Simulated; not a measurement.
**O (sc type): how the settings move a single-point run**

Question: which choices in the input matter for O (sc type)?

Method: reference: DFT, LDA, all-electron LAPW, scalar-relativistic.

## (1) The system as given

The structure is cubic, space group Pm-3m (No. 221). Conventional cell: a = 1.430 Å, b = 1.430 Å, c = 1.430 Å, α = 90.00°, β = 90.00°, γ = 90.00°. O (site symmetry m-3m) has 6 O at 1.43 Å in its first shell of neighbours.

Structure file:

```cif
data_structure
_symmetry_space_group_name_H-M 'Pm-3m'
_symmetry_Int_Tables_number 221
_cell_length_a 1.4299
_cell_length_b 1.4299
_cell_length_c 1.4299
_cell_angle_alpha 90.000
_cell_angle_beta 90.000
_cell_angle_gamma 90.000
_cell_volume 2.92
loop_
_atom_site_label
_atom_site_type_symbol
_atom_site_symmetry_multiplicity
_atom_site_Wyckoff_symbol
_atom_site_fract_x
_atom_site_fract_y
_atom_site_fract_z
_atom_site_occupancy
O1 O 1 a 0.00000 0.00000 0.00000 1
```

## (2) The reference run

Input file input.yaml:

```yaml
crystal:
  lattice:
    - [1.4298896348, 0.0, 0.0]
    - [0.0, 1.4298896348, 0.0]
    - [0.0, 0.0, 1.4298896348]
  atoms:
    - { symbol: O, position: [0.0, 0.0, 0.0] }
kpoints:
  mp_grid: { grid: [18, 18, 18] }
  band_path:
    path:
      - [0.0, 0.0, 0.0]
      - [0.0, 0.5, 0.0]
      - [0.5, 0.5, 0.0]
      - [0.0, 0.0, 0.0]
      - [0.5, 0.5, 0.5]
      - [0.0, 0.5, 0.0]
      - [0.5, 0.5, 0.5]
      - [0.5, 0.5, 0.0]
    npoints: 8
scf:
  occupations: { method: fermi_dirac, width: 0.05 }
hamiltonian:
  xc: lda
  pseudopotentials: { kind: all_electron, lapw: { basis_error: 0.001 } }
output:
  forces: true
  stress: true
  eigenvalues: true
  populations: true
  dos: { projected: true, de: 0.2, e_range: [-14, 8] }
```

On the command line:

```sh
$ dft run input.yaml --threads 1 --pin off --max-ram 2048MiB --backend cpu --events-out ev --progress --plain --runs-dir out
```

From the output:

```text
[...]
Basis set: ecut = 651.0518996387788 eV, 93 PW (Γ), exchange–correlation at level 2
[...]
k-points: 220 of 5832
[...]
SCF iter   1: F=—  HF=-2024.085091 eV  |F-HF|=—  |Δ(HF+E_count)|=         —  Δρ=2.04e-1  dr2=4.74e-1  ethr=5.93e-3  ⟨swp⟩=2.0  Hψ=13353  notcnv=0
preconditioner: auto → none  [metal: Δε(μ)=0.052 eV  Ē_g=45.590 eV  σ=0.050 eV  W_gap=0.25  n_scr=0 (ndim 8)  ℏωp=53.2 eV  f_vac=0.000  D(μ)=0.25/eV (n_scr^D=0)]
SCF iter   2: F=—  HF=-2023.609479 eV  |F-HF|=—  |Δ(HF+E_count)|=   4.76e-1  Δρ=7.46e-2  dr2=6.45e-2  ethr=5.93e-3  ⟨swp⟩=2.0  Hψ=5501  notcnv=0
[...]
SCF iter   4: F=—  HF=-2023.566836 eV  |F-HF|=—  |Δ(HF+E_count)|=   2.65e-4  Δρ=1.25e-4  dr2=1.12e-7  ethr=1.06e-5  ⟨swp⟩=2.0  Hψ=4631  notcnv=0
SCF iter   5: F=-2023.566836 eV  HF=-2023.566836 eV  |F-HF|=4.47e-10  |Δ(HF+E_count)|=   4.29e-8  Δρ=1.68e-5  dr2=1.04e-9  ethr=1.40e-9  ⟨swp⟩=3.1  Hψ=5236  notcnv=0
[...]
SCF converged after 5 iterations
Free energy (F): -2023.566836 eV
[...]
E sigma→0 (E₀):  -2023.565963 eV
[...]
Fermi energy:    34.350105 eV
[...]
  P = ⅓ Tr σ = 1286.5908 GPa (12865.908 kbar)
[...]
```

It took 5.9 s on 1 thread of Arm Neoverse V2, shared host; peak memory 0.26 GiB.

## (3) Changing settings: scf.algorithm density_mixing, lower_state_search off

input.yaml: that of step 2 with these lines changed.

```diff
@@ -22,2 +22,4 @@
   occupations: { method: fermi_dirac, width: 0.05 }
+  algorithm: density_mixing
+  lower_state_search: "off"
 hamiltonian:
@@ -30,2 +32 @@
   populations: true
-  dos: { projected: true, de: 0.2, e_range: [-14, 8] }
```

On the command line:

```sh
$ dft run input.yaml --threads 1 --pin off --max-ram 2048MiB --backend cpu --events-out ev --progress --plain --runs-dir out
```

Log, shortened:

```text
O: projections on atomic orbitals take those of the free atom 1s2 2s2 2p4, of charge +0.00 (hamiltonian.pseudopotentials.projection_atoms)
LAPW: plane waves up to 13.072 Å⁻¹, error target 1.0e-3 eV per atom; small_component_spin mean_spin; O in spheres of 0.715 Å, 8 of its electrons in bands, Dirac shells []
[...]
Pseudopotentials: kind: all_electron
Pseudopotential: O, LAPW, valence charge 8, Koelling and Harmon's equation, gaussian nucleus
Functional definition: SPW92
[...]
Crystal: 1 atoms, lattice volume = 2.924 Å³
Basis set: ecut = 651.0518996387788 eV, 93 PW (Γ), exchange–correlation at level 2
Bands: 8, of which v1, the nominal top of the filled ones, is band 4 counted from 1 (3 counted from 0)
Symmetry: 48 space group operations
Space group: Pm-3m (ITA 221), of the structure as read, at distance tolerance 1.4e-5 Å
k-points: 220 of 5832
[...]
SCF iter   1: F=—  HF=-2024.085091 eV  |F-HF|=—  |Δ(HF+E_count)|=         —  Δρ=2.04e-1  dr2=4.74e-1  ethr=5.93e-3  ⟨swp⟩=2.0  Hψ=13353  notcnv=0
[...]
SCF iter   5: F=-2023.566836 eV  HF=-2023.566836 eV  |F-HF|=4.47e-10  |Δ(HF+E_count)|=   4.29e-8  Δρ=1.68e-5  dr2=1.04e-9  ethr=1.40e-9  ⟨swp⟩=3.1  Hψ=5236  notcnv=0
[...]
NSCF: frozen V_eff on 57 k-points
SCF converged after 5 iterations
Free energy (F): -2023.566836 eV
[...]
E sigma→0 (E₀):  -2023.565963 eV
Entropy (-TS):   -0.001746 eV (-1.746 meV/atom)
Fermi energy:    34.350105 eV
[...]
--- Forces (eV/Å), atoms counted from 1 ---
  atom   1  O     -0.00000000     0.00000000     0.00000000
[...]
--- Stress (GPa, compression-positive) ---
     1286.590773      -0.000000       0.000000
       -0.000000    1286.590773       0.000000
        0.000000       0.000000    1286.590773
  P = ⅓ Tr σ = 1286.5908 GPa (12865.908 kbar)
--- Band table (eV; the first three rows and the last of 220) ---
  k-point 0: bands = ["-474.5018", "-10.6528", "35.1019", "35.1019", "35.1019", "65.9460", "65.9460", "67.7225"]
[...]
--- Löwdin populations: 1 site ---
  site symbol       q [e]
     0      O      7.9606
  spilling = 0.004931 (of n_electrons = 8.000000)
```

Run time: 5.9 s. Hardware: 1 thread of Arm Neoverse V2, shared host; peak memory 0.26 GiB.

The changed input (solver and search for lower states) leaves the energy the same to the digits printed.

## (4) Side by side

| run | ending | energy change | pressure (GPa) | gap (eV) | force (eV/Å) | cycles | time |
| --- | --- | --- | --- | --- | --- | --- | --- |
| reference | converged | 0 | 1286.6 | 0.00 | 0.00 | 5 | 5.9 s |
| 1: scf.algorithm density_mixing, lower_state_search off | converged | 0.0 meV/atom | 1286.6 | 0.00 | 0.00 | 5 | 5.9 s |

Times don't compare one to one where runs were asked for different outputs or read a saved state (see the inputs); cycles may leave out searches for a lower state.

Residual by cycle in the longest SCF loop of each run; runs are numbered as in the table. The quantity is the density residual dr2, in eV.

| cycle | reference | run 1 |
| --- | --- | --- |
| 1 | 0.474 | 0.474 |
| 2 | 0.0645 | 0.0645 |
| 3 | 8.5e-4 | 8.5e-4 |
| 4 | 1.1e-7 | 1.1e-7 |
| 5 | 1.0e-9 | 1.0e-9 |

What this shows: The changed input (solver and search for lower states) leaves the energy the same to the digits printed. Semilocal functionals close small gaps, so the missing gap need not be the real solid's. The structure is not at rest: the sound run finds 1287 GPa, so these are no properties of the relaxed crystal. 
